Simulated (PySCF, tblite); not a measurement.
# C7H4F4: changes of charge, part 3 of 3

tblite 0.8.0 and PySCF 2.14.0. Atoms count from 0. The steps go on from the part before.

### 14 Single point (C7H4F4): wB97X-D3(BJ)/ma-def2-SVP in acetonitrile

Geometry: PBE0-D3(BJ)/def2-SVP.

What the job is given:

```
{"job": {"kind": "sp", "xc": "wB97X", "basis": "ma-def2-SVP", "d3": "d3bj", "grid": 2, "solvent": "acetonitrile"}, "charge": 0, "multiplicity": 1}
F      3.369712    -0.183251    -0.299917
C      2.049218    -0.106352    -0.178481
C      1.445057     1.143679    -0.118123
C      0.060913     1.215168     0.007140
C     -0.699221     0.047348     0.072884
C     -2.196980     0.114580     0.166585
F     -2.616796     1.311860     0.581380
F     -2.777136    -0.118954    -1.017003
F     -2.675138    -0.799788     1.017326
C     -0.072553    -1.199939     0.016808
C      1.308754    -1.282125    -0.110892
H      2.063154     2.041677    -0.165942
H     -0.432964     2.186624     0.062881
H     -0.668889    -2.112517     0.078844
H      1.824702    -2.242483    -0.156053
```

Output:

```text
final grid: 146360 points
cycle   1  E = -668.2166167666  dE = -5.160e-04  |g| = 1.206e-02  |ddm| = 7.063e-01
cycle   2  E = -668.2166607717  dE = -4.401e-05  |g| = 7.929e-03  |ddm| = 1.856e-01
cycle   3  E = -668.2166731489  dE = -1.238e-05  |g| = 2.422e-03  |ddm| = 2.758e-02
cycle   4  E = -668.2166752636  dE = -2.115e-06  |g| = 8.449e-04  |ddm| = 2.679e-02
cycle   5  E = -668.2166754578  dE = -1.942e-07  |g| = 1.610e-04  |ddm| = 5.315e-03
cycle   6  E = -668.2166754664  dE = -8.574e-09  |g| = 5.729e-05  |ddm| = 7.411e-04
converged SCF energy = -668.2166754664
```

Run time: 16 s. Hardware: 1 thread of Arm Neoverse V2, shared host; peak memory 1.3 GiB.

### 15 Single point (C7H4F4+ (doublet), F[C]1C=CC(C(F)(F)F)=C[CH+]1): wB97X-D3(BJ)/ma-def2-SVP in acetonitrile

Geometry: PBE0-D3(BJ)/def2-SVP.

What the job is given:

```
{"job": {"kind": "sp", "xc": "wB97X", "basis": "ma-def2-SVP", "d3": "d3bj", "grid": 2, "solvent": "acetonitrile"}, "charge": 1, "multiplicity": 2}
F      3.313413    -0.258004     0.150950
C      2.037094    -0.156521     0.084007
C      1.463423     1.151309     0.037476
C      0.098915     1.257005    -0.016967
C     -0.692200     0.075801    -0.026458
C     -2.211417     0.167169    -0.099568
F     -2.626745     1.400100     0.120822
F     -2.593084    -0.216610    -1.307897
F     -2.740868    -0.645085     0.800728
C     -0.100535    -1.226016     0.008877
C      1.259702    -1.350107     0.064484
H      2.126433     2.020192     0.050227
H     -0.391338     2.232502    -0.047825
H     -0.743476    -2.109759    -0.000636
H      1.768927    -2.316302     0.098850
```

Output:

```text
final grid: 146360 points
cycle   1  E = -667.9435211360  dE = -1.411e-03  |g| = 1.864e-02  |ddm| = 8.327e-01
cycle   2  E = -667.9436301236  dE = -1.090e-04  |g| = 1.630e-02  |ddm| = 1.495e-01
cycle   3  E = -667.9437237000  dE = -9.358e-05  |g| = 3.044e-03  |ddm| = 3.231e-02
cycle   4  E = -667.9437335368  dE = -9.837e-06  |g| = 1.309e-03  |ddm| = 2.155e-02
cycle   5  E = -667.9437361535  dE = -2.617e-06  |g| = 6.425e-04  |ddm| = 5.437e-03
cycle   6  E = -667.9437372733  dE = -1.120e-06  |g| = 4.428e-04  |ddm| = 2.155e-03
cycle   7  E = -667.9437383191  dE = -1.046e-06  |g| = 2.415e-04  |ddm| = 2.817e-03
cycle   8  E = -667.9437386976  dE = -3.785e-07  |g| = 1.155e-04  |ddm| = 2.016e-03
cycle   9  E = -667.9437387527  dE = -5.511e-08  |g| = 5.922e-05  |ddm| = 7.447e-04
cycle  10  E = -667.9437387624  dE = -9.609e-09  |g| = 2.757e-05  |ddm| = 3.378e-04
converged SCF energy = -667.9437387624
```

Run time: 36 s. Hardware: 1 thread of Arm Neoverse V2, shared host; peak memory 1.3 GiB.

### 16 Changes of charge: wB97X-D3(BJ)/ma-def2-SVP

This step combines the energies above: geometries from PBE0-D3(BJ)/def2-SVP, zero-point and thermal terms from PBE0-D3(BJ)/def2-SVP.

What the job is given:

```
{"job": {"kind": "rx", "dirs": [1], "geom": {"xc": "PBE0", "basis": "def2-SVP", "d3": "d3bj", "grid": 1}, "hess": 1, "level": {"xc": "wB97X", "basis": "ma-def2-SVP", "d3": "d3bj", "solvents": ["acetonitrile"]}}, "charge": 0, "multiplicity": 1}
F      3.369712    -0.183251    -0.299917
C      2.049218    -0.106352    -0.178481
C      1.445057     1.143679    -0.118123
C      0.060913     1.215168     0.007140
C     -0.699221     0.047348     0.072884
C     -2.196980     0.114580     0.166585
F     -2.616796     1.311860     0.581380
F     -2.777136    -0.118954    -1.017003
F     -2.675138    -0.799788     1.017326
C     -0.072553    -1.199939     0.016808
C      1.308754    -1.282125    -0.110892
H      2.063154     2.041677    -0.165942
H     -0.432964     2.186624     0.062881
H     -0.668889    -2.112517     0.078844
H      1.824702    -2.242483    -0.156053
```

Output (the driver's rows laid out field by field):

```text
ionisation and electron attachment, wB97X-D3(BJ)/ma-def2-SVP // PBE0-D3(BJ)/def2-SVP

row 1
  change                  oxidation
  charge                  1
  multiplicity            2
  vertical_ev             9.9724
  vertical_s2             0.773
  formula                 C7H4F4
  smiles                  F[C]1C=CC(C(F)(F)F)=C[CH+]1
  kept                    yes
  pieces                  1
  point_group             C1
  adiabatic_electronic_ev 9.7281
  adiabatic_ev            9.6933
  free_energy_ev          9.6563
  s2                      0.774
  bonds_moved             0 1 1.328 1.282; 1 2 1.39 1.429; 4 9 1.397 1.43; 1 10 1.391 1.425
  spin_on                 4 C 0.455; 1 C 0.316; 2 C 0.129; 0 F 0.1
  charge_moved            4 C 0.182; 1 C 0.151; 0 F 0.134
  vertical_back_ev        9.4382
  relaxation_parent_ev    0.2898
  relaxation_ion_ev       0.2444
  reorganisation_ev       0.5342
  solution                solvent acetonitrile, absolute_potential_v 7.3552, solvation_parent_kj -16.49, solvation_ion_kj -238.51
```

It took 64 min on 1 thread of Arm Neoverse V2, shared host; peak memory 1.3 GiB.

Energy taken up on oxidation, or given off on reduction (eV; adiabatic with zero-point energy):

```csv
change,product,vertical,adiabatic,free energy,reorganisation,⟨S²⟩
oxidation (multiplicity 2),F[C]1C=CC(C(F)(F)F)=C[CH+]1,9.97,9.69,9.66,0.53,0.77
```

On oxidation to multiplicity 2 charge changes most on C4 (+0.18 e), C1 (+0.15 e), F0 (+0.13 e); the spin sits on C4 (0.46), C1 (0.32), C2 (0.13); the bond F0–C1 goes from 1.328 to 1.282 Å; the absolute potential is 7.36 V in acetonitrile.

### 17 Single point (C₇H₄F₄): LDA/cc-pVDZ

Geometry: PBE0-D3(BJ)/def2-SVP.

The job, as its differences from that of step 16:

```diff
@@ -1,2 +1,2 @@
-{"job": {"kind": "rx", "dirs": [1], "geom": {"xc": "PBE0", "basis": "def2-SVP", "d3": "d3bj", "grid": 1}, "hess": 1, "level": {"xc": "wB97X", "basis": "ma-def2-SVP", "d3": "d3bj", "solvents": ["acetonitrile"]}}, "charge": 0, "multiplicity": 1}
+{"job": {"kind": "sp", "xc": "LDA", "basis": "cc-pVDZ", "grid": 2}, "charge": 0, "multiplicity": 1}
 F      3.369712    -0.183251    -0.299917
```

Output:

```text
coarse grid: 14432 points
cycle   1  E = -663.4382759500  dE =  1.798e+00  |g| = 9.726e-01  |ddm| = 8.248e+00
cycle   2  E = -663.0725850723  dE =  3.657e-01  |g| = 1.777e+00  |ddm| = 3.962e+00
cycle   3  E = -663.6069687572  dE = -5.344e-01  |g| = 1.391e-01  |ddm| = 2.506e+00
cycle   4  E = -663.6107625784  dE = -3.794e-03  |g| = 6.637e-02  |ddm| = 3.509e-01
cycle   5  E = -663.6115793359  dE = -8.168e-04  |g| = 3.038e-02  |ddm| = 1.287e-01
cycle   6  E = -663.6118137200  dE = -2.344e-04  |g| = 9.978e-03  |ddm| = 6.093e-02
cycle   7  E = -663.6118401987  dE = -2.648e-05  |g| = 2.926e-03  |ddm| = 1.852e-02
cycle   8  E = -663.6118421956  dE = -1.997e-06  |g| = 8.223e-04  |ddm| = 4.883e-03
final grid: 146360 points
cycle   9  E = -663.6021875685  dE = -4.992e-05  |g| = 4.547e-03  |ddm| = 6.479e-02
cycle  10  E = -663.6021796839  dE =  7.885e-06  |g| = 7.580e-03  |ddm| = 1.861e-02
cycle  11  E = -663.6021920061  dE = -1.232e-05  |g| = 1.008e-03  |ddm| = 1.150e-02
cycle  12  E = -663.6021922007  dE = -1.946e-07  |g| = 3.498e-04  |ddm| = 2.084e-03
cycle  13  E = -663.6021922268  dE = -2.604e-08  |g| = 1.742e-04  |ddm| = 7.600e-04
cycle  14  E = -663.6021922352  dE = -8.398e-09  |g| = 2.536e-05  |ddm| = 2.862e-04
converged SCF energy = -663.6021922352
```

Wall time 19 s (1 thread of Arm Neoverse V2, shared host); peak memory 0.4 GiB.

### 18 Single point (C7H4F4+ (doublet)): LDA/cc-pVDZ

Geometry: PBE0-D3(BJ)/def2-SVP, that of another charge or spin state.

The job, as its differences from that of step 17:

```diff
@@ -1,2 +1,2 @@
-{"job": {"kind": "sp", "xc": "LDA", "basis": "cc-pVDZ", "grid": 2}, "charge": 0, "multiplicity": 1}
+{"job": {"kind": "sp", "xc": "LDA", "basis": "cc-pVDZ", "grid": 2}, "charge": 1, "multiplicity": 2}
 F      3.369712    -0.183251    -0.299917
```

Output:

```text
final grid: 146360 points
cycle   1  E = -663.2510653415  dE =  3.537e-09  |g| = 8.866e-05  |ddm| = 2.563e-04
converged SCF energy = -663.2510653415
```

Run time: 50 s. Hardware: 1 thread of Arm Neoverse V2, shared host; peak memory 0.41 GiB.

### 19 Single point (C7H4F4): LDA/cc-pVDZ

Geometry: PBE0-D3(BJ)/def2-SVP, that of another charge or spin state.

What the job is given:

```
{"job": {"kind": "sp", "xc": "LDA", "basis": "cc-pVDZ", "grid": 2}, "charge": 0, "multiplicity": 1}
F      3.313413    -0.258004     0.150950
C      2.037094    -0.156521     0.084007
C      1.463423     1.151309     0.037476
C      0.098915     1.257005    -0.016967
C     -0.692200     0.075801    -0.026458
C     -2.211417     0.167169    -0.099568
F     -2.626745     1.400100     0.120822
F     -2.593084    -0.216610    -1.307897
F     -2.740868    -0.645085     0.800728
C     -0.100535    -1.226016     0.008877
C      1.259702    -1.350107     0.064484
H      2.126433     2.020192     0.050227
H     -0.391338     2.232502    -0.047825
H     -0.743476    -2.109759    -0.000636
H      1.768927    -2.316302     0.098850
```

Output:

```text
coarse grid: 14432 points
cycle   1  E = -663.4322013151  dE =  1.816e+00  |g| = 9.625e-01  |ddm| = 8.207e+00
cycle   2  E = -663.0861134090  dE =  3.461e-01  |g| = 1.721e+00  |ddm| = 3.798e+00
cycle   3  E = -663.5985920899  dE = -5.125e-01  |g| = 1.337e-01  |ddm| = 2.408e+00
cycle   4  E = -663.6022251967  dE = -3.633e-03  |g| = 5.823e-02  |ddm| = 3.420e-01
cycle   5  E = -663.6028738233  dE = -6.486e-04  |g| = 2.395e-02  |ddm| = 1.113e-01
cycle   6  E = -663.6029995018  dE = -1.257e-04  |g| = 1.029e-02  |ddm| = 5.056e-02
cycle   7  E = -663.6030275827  dE = -2.808e-05  |g| = 3.001e-03  |ddm| = 1.870e-02
cycle   8  E = -663.6030296923  dE = -2.110e-06  |g| = 7.920e-04  |ddm| = 5.172e-03
final grid: 146360 points
cycle   9  E = -663.5924928564  dE = -5.655e-05  |g| = 4.301e-03  |ddm| = 6.911e-02
cycle  10  E = -663.5924860908  dE =  6.766e-06  |g| = 6.675e-03  |ddm| = 1.837e-02
cycle  11  E = -663.5924966739  dE = -1.058e-05  |g| = 1.464e-03  |ddm| = 1.193e-02
cycle  12  E = -663.5924972251  dE = -5.512e-07  |g| = 4.668e-04  |ddm| = 2.825e-03
cycle  13  E = -663.5924972762  dE = -5.117e-08  |g| = 1.792e-04  |ddm| = 8.988e-04
cycle  14  E = -663.5924972841  dE = -7.851e-09  |g| = 2.757e-05  |ddm| = 3.062e-04
converged SCF energy = -663.5924972841
```

Run time: 19 s. Hardware: 1 thread of Arm Neoverse V2, shared host; peak memory 0.41 GiB.

### 20 Single point (C7H4F4+ (doublet), F[C]1C=CC(C(F)(F)F)=C[CH+]1): LDA/cc-pVDZ

Geometry: PBE0-D3(BJ)/def2-SVP.

The job, as its differences from that of step 19:

```diff
@@ -1,2 +1,2 @@
-{"job": {"kind": "sp", "xc": "LDA", "basis": "cc-pVDZ", "grid": 2}, "charge": 0, "multiplicity": 1}
+{"job": {"kind": "sp", "xc": "LDA", "basis": "cc-pVDZ", "grid": 2}, "charge": 1, "multiplicity": 2}
 F      3.313413    -0.258004     0.150950
```

Output:

```text
final grid: 146360 points
cycle   1  E = -663.1415619619  dE =  8.324e-02  |g| = 4.475e-01  |ddm| = 1.270e+00
cycle   2  E = -662.9425636491  dE =  1.990e-01  |g| = 7.977e-01  |ddm| = 2.023e+00
cycle   3  E = -663.2471618267  dE = -3.046e-01  |g| = 1.345e-01  |ddm| = 1.222e+00
cycle   4  E = -663.2474699707  dE = -3.081e-04  |g| = 1.210e-01  |ddm| = 3.393e-01
cycle   5  E = -663.2562489160  dE = -8.779e-03  |g| = 4.245e-02  |ddm| = 2.349e-01
cycle   6  E = -663.2571072387  dE = -8.583e-04  |g| = 9.206e-03  |ddm| = 6.706e-02
cycle   7  E = -663.2571273179  dE = -2.008e-05  |g| = 5.602e-03  |ddm| = 1.837e-02
cycle   8  E = -663.2571397451  dE = -1.243e-05  |g| = 7.934e-04  |ddm| = 8.624e-03
cycle   9  E = -663.2571399316  dE = -1.865e-07  |g| = 4.986e-04  |ddm| = 1.813e-03
cycle  10  E = -663.2571400364  dE = -1.048e-07  |g| = 2.584e-04  |ddm| = 1.383e-03
cycle  11  E = -663.2571400630  dE = -2.663e-08  |g| = 1.413e-04  |ddm| = 7.104e-04
cycle  12  E = -663.2571400735  dE = -1.050e-08  |g| = 4.062e-05  |ddm| = 3.286e-04
cycle  13  E = -663.2571400744  dE = -8.395e-10  |g| = 1.794e-05  |ddm| = 9.588e-05
converged SCF energy = -663.2571400744
```

It took 25 s on 1 thread of Arm Neoverse V2, shared host; peak memory 0.41 GiB.

### 21 Changes of charge: LDA/cc-pVDZ

This step combines the energies above: geometries from PBE0-D3(BJ)/def2-SVP, zero-point and thermal terms from PBE0-D3(BJ)/def2-SVP.

What the job is given:

```
{"job": {"kind": "rx", "dirs": [1], "geom": {"xc": "PBE0", "basis": "def2-SVP", "d3": "d3bj", "grid": 1}, "hess": 1, "level": {"xc": "LDA", "basis": "cc-pVDZ"}}, "charge": 0, "multiplicity": 1}
F      3.369712    -0.183251    -0.299917
C      2.049218    -0.106352    -0.178481
C      1.445057     1.143679    -0.118123
C      0.060913     1.215168     0.007140
C     -0.699221     0.047348     0.072884
C     -2.196980     0.114580     0.166585
F     -2.616796     1.311860     0.581380
F     -2.777136    -0.118954    -1.017003
F     -2.675138    -0.799788     1.017326
C     -0.072553    -1.199939     0.016808
C      1.308754    -1.282125    -0.110892
H      2.063154     2.041677    -0.165942
H     -0.432964     2.186624     0.062881
H     -0.668889    -2.112517     0.078844
H      1.824702    -2.242483    -0.156053
```

Output (the driver's rows laid out field by field):

```text
ionisation and electron attachment, LDA/cc-pVDZ // PBE0-D3(BJ)/def2-SVP

row 1
  change                  oxidation
  charge                  1
  multiplicity            2
  vertical_ev             9.5546
  vertical_s2             0.752
  formula                 C7H4F4
  smiles                  F[C]1C=CC(C(F)(F)F)=C[CH+]1
  kept                    yes
  pieces                  1
  point_group             C1
  adiabatic_electronic_ev 9.3893
  adiabatic_ev            9.3546
  free_energy_ev          9.3176
  s2                      0.752
  bonds_moved             0 1 1.328 1.282; 1 2 1.39 1.429; 4 9 1.397 1.43; 1 10 1.391 1.425
  spin_on                 4 C 0.356; 1 C 0.26; 0 F 0.118; 2 C 0.112
  charge_moved            4 C 0.149; 0 F 0.139; 1 C 0.123
  vertical_back_ev        9.1255
  relaxation_parent_ev    0.2638
  relaxation_ion_ev       0.1653
  reorganisation_ev       0.4291
```

Run time: 1.9 min. Hardware: 1 thread of Arm Neoverse V2, shared host; peak memory 0.41 GiB.

Energy taken up on oxidation, or given off on reduction (eV; adiabatic with zero-point energy):

| change | product | vertical | adiabatic | free energy | reorganisation | ⟨S²⟩ |
| --- | --- | --- | --- | --- | --- | --- |
| oxidation (multiplicity 2) | F[C]1C=CC(C(F)(F)F)=C[CH+]1 | 9.55 | 9.35 | 9.32 | 0.43 | 0.75 |

On oxidation to multiplicity 2 charge changes most on C4 (+0.15 e), F0 (+0.14 e), C1 (+0.12 e); the spin sits on C4 (0.36), C1 (0.26), F0 (0.12); the bond F0–C1 goes from 1.328 to 1.282 Å.

### 22 What came out

What follows sums up all 3 parts.

| quantity | value |
| --- | --- |
| strongest single infrared mode (GFN2-xTB) | 1034 cm⁻¹, 316 km/mol |
| zero-point energy (GFN2-xTB) | 58.3 kcal/mol |
| point group | C1 |
| rotational constants (main isotopes) | 2.85, 0.61, 0.55 GHz |
| surface potential, least and greatest | -0.59 V and 1.28 V |
| ionisation energy (wB97X-D3(BJ)/ma-def2-SVP) | vertical 9.97 eV, adiabatic 9.69 eV |
| ionisation energy (LDA/cc-pVDZ) | vertical 9.55 eV, adiabatic 9.35 eV |

In words: No mode is imaginary among the 39: a minimum at this level. The strongest single mode, at 1034 cm⁻¹, moves mainly C5. Unscaled tight-binding wavenumbers are off by several per cent, some by more. Its intensities can rank the bands wrongly. Over 7 steps the energy fell by 0.039 eV; of the close pairs, F0–C1 changed most, 1.342 to 1.328 Å (PBE0/def2-SVP). At wB97X-D3(BJ)/ma-def2-SVP, relaxation with the zero-point term after oxidation moves the energy taken up from 9.97 eV (vertical) to 9.69 eV (adiabatic, with zero-point energy).
